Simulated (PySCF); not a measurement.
# C₅H₁₁FS: runs on many settings, part 2 of 2

PySCF 2.14.0. Atoms count from 0. Earlier steps stand in the parts before.

## 5. J couplings: OPBE/3-21G in chloroform

The job: settings as JSON, then the geometry in Å.

```
{"job": {"kind": "j", "xc": "OPBE", "basis": "3-21G", "solvent": "chloroform", "scf": {"guess": "atom", "aux": "def2-qzvpp-jkfit"}}, "charge": 0, "multiplicity": 1}
C      2.402642     0.802672    -0.022289
C      1.964493    -0.581291     0.415891
S      0.990594    -1.472440    -0.846919
C     -0.492705    -0.426937    -1.010144
C     -1.381263    -0.461516     0.224633
C     -2.664481     0.326949     0.003996
F     -2.380514     1.663229    -0.154743
H      3.089303     1.217022     0.713439
H      1.553675     1.477458    -0.108099
H      2.908980     0.752620    -0.983785
H      2.827524    -1.227817     0.572691
H      1.381014    -0.547139     1.335832
H     -1.016540    -0.840056    -1.872339
H     -0.178852     0.589290    -1.244078
H     -1.641823    -1.493453     0.464324
H     -0.852961    -0.029898     1.077192
H     -3.332838     0.249799     0.867575
H     -3.185008     0.007824    -0.904815
```

Method: OPBE/3-21G indirect spin-spin coupling, non-relativistic, IEF-PCM chloroform.

What it wrote:

```text
final grid: 138488 points
cycle   1  E = -691.1883561301  dE =  1.309e+00  |g| = 9.877e-01  |ddm| = 4.260e+00
cycle   2  E = -691.0103269812  dE =  1.780e-01  |g| = 1.228e+00  |ddm| = 2.590e+00
cycle   3  E = -691.4291939009  dE = -4.189e-01  |g| = 1.341e-01  |ddm| = 1.720e+00
cycle   4  E = -691.4338369224  dE = -4.643e-03  |g| = 3.980e-02  |ddm| = 2.471e-01
cycle   5  E = -691.4342052532  dE = -3.683e-04  |g| = 9.223e-03  |ddm| = 4.958e-02
cycle   6  E = -691.4342236773  dE = -1.842e-05  |g| = 2.950e-03  |ddm| = 1.303e-02
cycle   7  E = -691.4342257698  dE = -2.092e-06  |g| = 6.843e-04  |ddm| = 3.731e-03
cycle   8  E = -691.4342258640  dE = -9.423e-08  |g| = 1.762e-04  |ddm| = 8.498e-04
cycle   9  E = -691.4342258716  dE = -7.579e-09  |g| = 1.820e-05  |ddm| = 2.487e-04
cycle  10  E = -691.4342258717  dE = -8.822e-11  |g| = 7.190e-06  |ddm| = 3.326e-05
converged SCF energy = -691.4342258717

Indirect spin-spin couplings (Hz)
  i      j    bonds     total        FC       PSO       DSO        SD
  0 C    1 C    1     23.923    24.021    -0.306     0.208         -
  0 C    2 S    2      0.331     0.469    -0.138     0.000         -
  0 C    3 C    3      0.649     0.654    -0.031     0.026         -
  0 C    4 C    4      0.371     0.369     0.001     0.000         -
  0 C    7 H    1     91.048    89.198     1.111     0.738         -
  0 C    8 H    1     93.629    91.759     1.060     0.810         -
  0 C    9 H    1     94.543    92.723     1.039     0.780         -
  0 C   10 H    2     -3.472    -3.428     0.113    -0.157         -
  0 C   11 H    2     -1.741    -1.720     0.120    -0.141         -
  0 C   12 H    4     -0.189    -0.025     0.076    -0.240         -
  0 C   13 H    4      0.339     0.090    -0.096     0.345         -
  1 C    2 S    1     -7.821    -8.685     0.820     0.044         -
  1 C    3 C    2     -0.433    -0.559     0.105     0.021         -
  1 C    4 C    3      0.368     0.365    -0.029     0.032         -
  1 C    7 H    2     -1.497    -1.600     0.209    -0.106         -
  1 C    8 H    2     -4.758    -4.760     0.075    -0.072         -
  1 C    9 H    2     -4.977    -4.972     0.079    -0.085         -
  1 C   10 H    1    101.711   100.043     0.659     1.008         -
  1 C   11 H    1    102.291   100.603     0.644     1.043         -
  1 C   12 H    3      4.900     5.196     0.125    -0.421         -
  1 C   13 H    3      1.984     1.832     0.012     0.141         -
  1 C   15 H    4      0.216    -0.009    -0.142     0.367         -
  2 S    3 C    1     -7.952    -8.786     0.787     0.047         -
  2 S    4 C    2      0.310     0.476    -0.173     0.007         -
  2 S    5 C    3      0.586     0.601    -0.003    -0.011         -
  2 S    7 H    3      2.150     2.344    -0.087    -0.107         -
  2 S    8 H    3      0.454     0.443     0.020    -0.009         -
  2 S    9 H    3      0.438     0.475    -0.054     0.017         -
  2 S   10 H    2      3.743     3.385     0.368    -0.010         -
  2 S   11 H    2     -0.356    -0.384     0.048    -0.020         -
  2 S   12 H    2      3.557     3.196     0.364    -0.004         -
  2 S   13 H    2     -0.363    -0.440     0.088    -0.011         -
  2 S   14 H    3      0.331     0.372    -0.068     0.027         -
  2 S   15 H    3      0.366     0.361    -0.008     0.013         -
  3 C    4 C    1     24.738    24.840    -0.367     0.265         -
  3 C    5 C    2     -1.106    -1.098    -0.062     0.054         -
  3 C    6 F    3      0.467     0.674    -0.283     0.110    -0.034
  3 C    8 H    4      0.202    -0.011    -0.138     0.351         -
  3 C   10 H    3      4.939     5.241     0.120    -0.422         -
  3 C   11 H    3      1.472     1.340     0.023     0.109         -
  3 C   12 H    1    101.639    99.903     0.612     1.123         -
  3 C   13 H    1    103.958   102.225     0.560     1.174         -
  3 C   14 H    2     -4.646    -4.704     0.037     0.020         -
  3 C   15 H    2     -3.674    -3.777     0.044     0.060         -
  3 C   16 H    3      7.342     7.511     0.194    -0.363         -
  3 C   17 H    3      3.243     3.040     0.031     0.173         -
  4 C    5 C    1     24.562    24.852    -0.552     0.261         -
  4 C    6 F    2     16.823    14.929     0.604     0.045     1.245
  4 C   10 H    4     -0.287    -0.135     0.068    -0.220         -
  4 C   11 H    4      0.437     0.189    -0.103     0.350         -
  4 C   12 H    2     -2.986    -3.042     0.060    -0.003         -
  4 C   13 H    2     -1.897    -1.995     0.070     0.028         -
  4 C   14 H    1     97.070    95.072     0.921     1.077         -
  4 C   15 H    1     99.523    97.499     0.885     1.138         -
  4 C   16 H    2     -0.040     0.014     0.017    -0.072         -
  4 C   17 H    2     -1.381    -1.344     0.024    -0.061         -
  5 C    6 F    1   -238.207  -273.403    21.114     0.966    13.117
  5 C   12 H    3      1.737     1.672    -0.086     0.152         -
  5 C   13 H    3      0.864     0.828    -0.043     0.079         -
  5 C   14 H    2     -0.033    -0.143     0.081     0.029         -
  5 C   15 H    2     -5.303    -5.300    -0.038     0.035         -
  5 C   16 H    1    105.665   104.546     0.024     1.095         -
  5 C   17 H    1    106.090   104.962     0.003     1.125         -
  6 F    7 H    7     -0.253     0.031    -0.031    -0.262     0.008
  6 F    9 H    7     -0.267     0.001    -0.011    -0.262     0.005
  6 F   10 H    6     -0.380     0.005     0.356    -0.734    -0.008
  6 F   11 H    6      0.159     0.005     0.137     0.048    -0.031
  6 F   12 H    4      0.961     0.078     1.409    -0.280    -0.246
  6 F   13 H    4      1.004     0.522    -0.603     1.190    -0.104
  6 F   14 H    3     20.823    22.290     0.564    -1.788    -0.243
  6 F   15 H    3      6.873     4.760     2.214     0.239    -0.339
  6 F   16 H    2     42.522    37.426     9.092    -0.812    -3.185
  6 F   17 H    2     43.207    37.992     9.127    -0.737    -3.175
  7 H    8 H    2    -14.955   -13.737     1.048    -2.266         -
  7 H    9 H    2    -14.861   -13.549     1.100    -2.411         -
  7 H   10 H    3      3.011     3.195     0.080    -0.264         -
  7 H   11 H    3      0.982     1.284     0.156    -0.457         -
  7 H   12 H    5     -0.763     0.077     0.504    -1.345         -
  7 H   13 H    5     -0.267     0.022     0.270    -0.559         -
  7 H   14 H    6     -0.535    -0.006     0.360    -0.889         -
  7 H   16 H    7     -0.368    -0.007     0.244    -0.605         -
  7 H   17 H    7     -0.476     0.000     0.327    -0.804         -
  8 H    9 H    2    -13.917   -12.750     1.012    -2.179         -
  8 H   10 H    3      8.573    10.199     0.998    -2.624         -
  8 H   11 H    3      3.466     3.551    -0.030    -0.055         -
  8 H   12 H    5     -0.493    -0.132     0.238    -0.599         -
  8 H   13 H    5      1.551    -0.497    -1.262     3.309         -
  8 H   14 H    6     -0.366    -0.002     0.269    -0.632         -
  8 H   15 H    6      0.971     0.023    -0.676     1.623         -
  8 H   16 H    7     -0.223     0.001     0.146    -0.370         -
  8 H   17 H    7     -0.214     0.001     0.156    -0.371         -
  9 H   10 H    3      1.946     2.206     0.156    -0.417         -
  9 H   11 H    3      7.950     9.563     1.010    -2.622         -
  9 H   12 H    5     -0.359     0.122     0.192    -0.674         -
  9 H   13 H    5      0.600     0.059    -0.346     0.887         -
  9 H   14 H    6     -0.651     0.010     0.390    -1.051         -
  9 H   15 H    6     -0.346    -0.006     0.216    -0.556         -
  9 H   16 H    7     -0.489     0.001     0.326    -0.815         -
  9 H   17 H    7     -0.367     0.004     0.246    -0.617         -
 10 H   11 H    2    -13.984   -13.136     0.944    -1.791         -
 10 H   12 H    4     -1.426    -0.106     0.543    -1.863         -
 10 H   13 H    4     -1.675    -0.708     0.451    -1.419         -
 10 H   14 H    5     -0.427     0.121     0.229    -0.777         -
 10 H   15 H    5     -0.442    -0.098     0.207    -0.551         -
 10 H   16 H    6     -0.386     0.107     0.331    -0.824         -
 10 H   17 H    6     -0.543     0.066     0.378    -0.987         -
 11 H   12 H    4     -1.692    -0.683     0.479    -1.488         -
 11 H   13 H    4     -0.200    -0.131    -0.079     0.010         -
 11 H   14 H    5      0.459     0.050    -0.239     0.648         -
 11 H   15 H    5      1.635    -0.364    -1.259     3.258         -
 11 H   17 H    6     -0.337     0.029     0.322    -0.688         -
 12 H   13 H    2    -13.838   -13.237     0.817    -1.419         -
 12 H   14 H    3      2.252     2.258     0.062    -0.068         -
 12 H   15 H    3      7.505     8.951     0.993    -2.439         -
 12 H   16 H    4     -1.038    -0.275     0.564    -1.327         -
 12 H   17 H    4      0.759    -0.328    -0.682     1.770         -
 13 H   14 H    3      7.429     8.861     0.998    -2.431         -
 13 H   15 H    3      3.249     3.094    -0.099     0.254         -
 13 H   16 H    4     -1.410    -0.447     0.614    -1.577         -
 13 H   17 H    4     -0.275    -0.173     0.064    -0.166         -
 14 H   15 H    2    -14.295   -13.647     0.915    -1.563         -
 14 H   16 H    3      1.532     1.510     0.020     0.002         -
 14 H   17 H    3      0.384     0.553     0.173    -0.343         -
 15 H   16 H    3      2.213     2.287     0.076    -0.150         -
 15 H   17 H    3      6.620     8.205     1.010    -2.595         -
 16 H   17 H    2    -10.629    -9.539     0.897    -1.987         -
```

It took 10 s on 1 thread of Arm Neoverse V2, shared host; peak memory 0.75 GiB.

This basis has no tight s functions, so the Fermi-contact terms are rough.

This run: J(C5,F6) -238.2 Hz, J(C5,H16) 105.9 Hz, J(C3,H12) 102.8 Hz (means over like pairs).

## 6. NMR shieldings: PBE/pcSseg-1

Settings changed since step 5:

```diff
@@ -1,2 +1,2 @@
-{"job": {"kind": "j", "xc": "OPBE", "basis": "3-21G", "solvent": "chloroform", "scf": {"guess": "atom", "aux": "def2-qzvpp-jkfit"}}, "charge": 0, "multiplicity": 1}
+{"job": {"kind": "nmr", "xc": "PBE", "basis": "pcSseg-1", "pop": false}, "charge": 0, "multiplicity": 1}
 C      2.402642     0.802672    -0.022289
```

Level: GIAO PBE/pcSseg-1 NMR shielding, non-relativistic, gas phase.

What it wrote:

```text
coarse grid: 14960 points
cycle   1  E = -694.4247498825  dE =  3.844e-01  |g| = 6.477e-01  |ddm| = 3.662e+00
cycle   2  E = -694.2945925173  dE =  1.302e-01  |g| = 1.040e+00  |ddm| = 1.463e+00
cycle   3  E = -694.5175352092  dE = -2.229e-01  |g| = 1.215e-01  |ddm| = 9.344e-01
cycle   4  E = -694.5206131114  dE = -3.078e-03  |g| = 4.096e-02  |ddm| = 1.795e-01
cycle   5  E = -694.5209424294  dE = -3.293e-04  |g| = 9.590e-03  |ddm| = 3.832e-02
cycle   6  E = -694.5209603369  dE = -1.791e-05  |g| = 4.124e-03  |ddm| = 1.522e-02
cycle   7  E = -694.5209640036  dE = -3.667e-06  |g| = 1.110e-03  |ddm| = 5.619e-03
final grid: 138488 points
cycle   8  E = -694.5916042783  dE = -4.358e-05  |g| = 1.718e-02  |ddm| = 3.937e-02
cycle   9  E = -694.5914514386  dE =  1.528e-04  |g| = 3.091e-02  |ddm| = 3.766e-02
cycle  10  E = -694.5916734904  dE = -2.221e-04  |g| = 2.290e-03  |ddm| = 2.683e-02
cycle  11  E = -694.5916746037  dE = -1.113e-06  |g| = 4.730e-04  |ddm| = 2.953e-03
cycle  12  E = -694.5916746432  dE = -3.946e-08  |g| = 1.234e-04  |ddm| = 5.358e-04
cycle  13  E = -694.5916746467  dE = -3.511e-09  |g| = 4.635e-05  |ddm| = 2.107e-04
cycle  14  E = -694.5916746471  dE = -3.729e-10  |g| = 1.400e-05  |ddm| = 4.487e-05
converged SCF energy = -694.5916746471

GIAO shielding tensors (ppm)
atom      isotropic    diamagn.    paramagn.     s11        s22        s33       span
  0 C      167.240     247.695     -80.455    142.429    173.731    185.561     43.131
  1 C      152.037     250.301     -98.264    132.990    155.026    168.097     35.107
  2 S      446.480    1057.147    -610.667    373.941    388.059    577.439    203.498
  3 C      150.492     251.001    -100.509    123.696    157.409    170.372     46.676
  4 C      145.662     249.050    -103.387    117.004    151.876    168.106     51.101
  5 C       92.597     238.817    -146.221     55.921     77.137    144.732     88.811
  6 F      404.082     475.950     -71.868    353.913    411.284    447.049     93.136
  7 H       30.241      28.262       1.979     25.530     27.308     37.886     12.356
  8 H       30.042      31.770      -1.728     24.850     30.908     34.367      9.516
  9 H       30.669      29.307       1.362     26.802     28.559     36.646      9.844
 10 H       29.400      29.873      -0.473     23.380     28.130     36.691     13.311
 11 H       28.573      32.332      -3.758     23.234     28.573     33.913     10.679
 12 H       29.669      31.639      -1.971     23.760     29.143     36.104     12.344
 13 H       28.187      32.705      -4.518     22.664     29.613     32.285      9.621
 14 H       30.360      30.914      -0.554     26.005     29.888     35.188      9.184
 15 H       29.317      32.635      -3.318     24.547     30.784     32.620      8.072
 16 H       26.490      26.718      -0.227     21.820     26.845     30.807      8.987
 17 H       26.877      27.575      -0.697     22.372     27.348     30.912      8.540
```

Wall time 29 s (1 thread of Arm Neoverse V2, shared host); peak memory 0.79 GiB.

This run: δ C5 90.0, C4 37.0, C3 32.1, C1 30.6, H16 4.96, H12 2.71 ppm (means over like atoms).

## 7. Comparing the runs: NMR shifts

Shifts (ppm) of some atoms, chosen among heavy atoms and hydrogens apart, means over like atoms, with basis size and wall time:

| run | C5 | C4 | C3 | C1 | H16 | H14 | F6 | functions | time |
| --- | --- | --- | --- | --- | --- | --- | --- | --- | --- |
| X3LYP/6-31++G** | 83.7 | 36.0 | 30.8 | 29.2 | 4.83 | 1.96 | -231.7 | 196 | 32 s |
| PBE/pcSseg-1 | 90.0 | 37.0 | 32.1 | 30.6 | 4.96 | 1.80 | -266.3 | 181 | 29 s |

## 8. Comparing the runs: spin-spin couplings

Couplings (Hz), each a mean over the pairs like the one named, with basis size and wall time:

| run | C5–F6 | C5–H16 | C3–H12 | C1–H10 | C0–H7 | C4–H14 | C0–C1 | functions | time |
| --- | --- | --- | --- | --- | --- | --- | --- | --- | --- |
| B97-D/pcSseg-0 | -294.1 | 153.4 | 139.2 | 139.1 | 128.1 | 128.0 | 69.0 | 89 | 13 s |
| OPBE/3-21G in chloroform | -238.2 | 105.9 | 102.8 | 102.0 | 93.1 | 98.3 | 23.9 | 89 | 10 s |

## 9. Summary of results

What follows sums up all 2 parts.

| quantity | value |
| --- | --- |
| 13C shifts against TMS (X3LYP/6-31++G**) | 83.7, 36.0, 30.8, 29.2, 15.5 ppm |
| 1H shifts against TMS (X3LYP/6-31++G**, means over atoms taken as alike) | 4.83, 2.81, 2.69, 1.96, 1.40 ppm |
| 19F shifts against CFCl3 (X3LYP/6-31++G**) | -231.7 ppm |
| shieldings of S (X3LYP/6-31++G**) | S2 494.3 ppm |
| largest coupling of the table (B97-D/pcSseg-0) | 1J(C,F) C5–F6, -294.1 Hz |
| range of the shift of F6 | -266.3 to -231.7 ppm |
| range of J(C5,F6), mean over like pairs | -294.1 to -238.2 Hz |
| property runs in this session | 5, of which 1 failed and 0 gave unsound results |

What this shows: Single values in the summary come from the first run of each kind that ended normally (X3LYP/6-31++G**; B97-D/pcSseg-0), which need not be the best level. At X3LYP/6-31++G**: The widest tensor belongs to S2: span 190 ppm, with a paramagnetic part of -550 ppm. In the run at B97-D/pcSseg-0, the largest coupling of the table is C5–F6, -294.1 Hz, of which the Fermi-contact term gives -348.1 Hz. Couplings across rotatable bonds belong to this one conformer; where others are populated, the observed values are averages, and the simulated multiplets take (2 J gauche + J anti)/3 across rotating chain bonds. Among the atoms with a shift in every run: Across the 2 runs the shift of F6 moves most, between -266.3 (PBE/pcSseg-1) and -231.7 ppm (X3LYP/6-31++G**). The coupling C5–F6, as a mean over pairs of its kind, runs from -294.1 Hz (B97-D/pcSseg-0) to -238.2 Hz (OPBE/3-21G in chloroform). Couplings from bases without tight functions are rough.
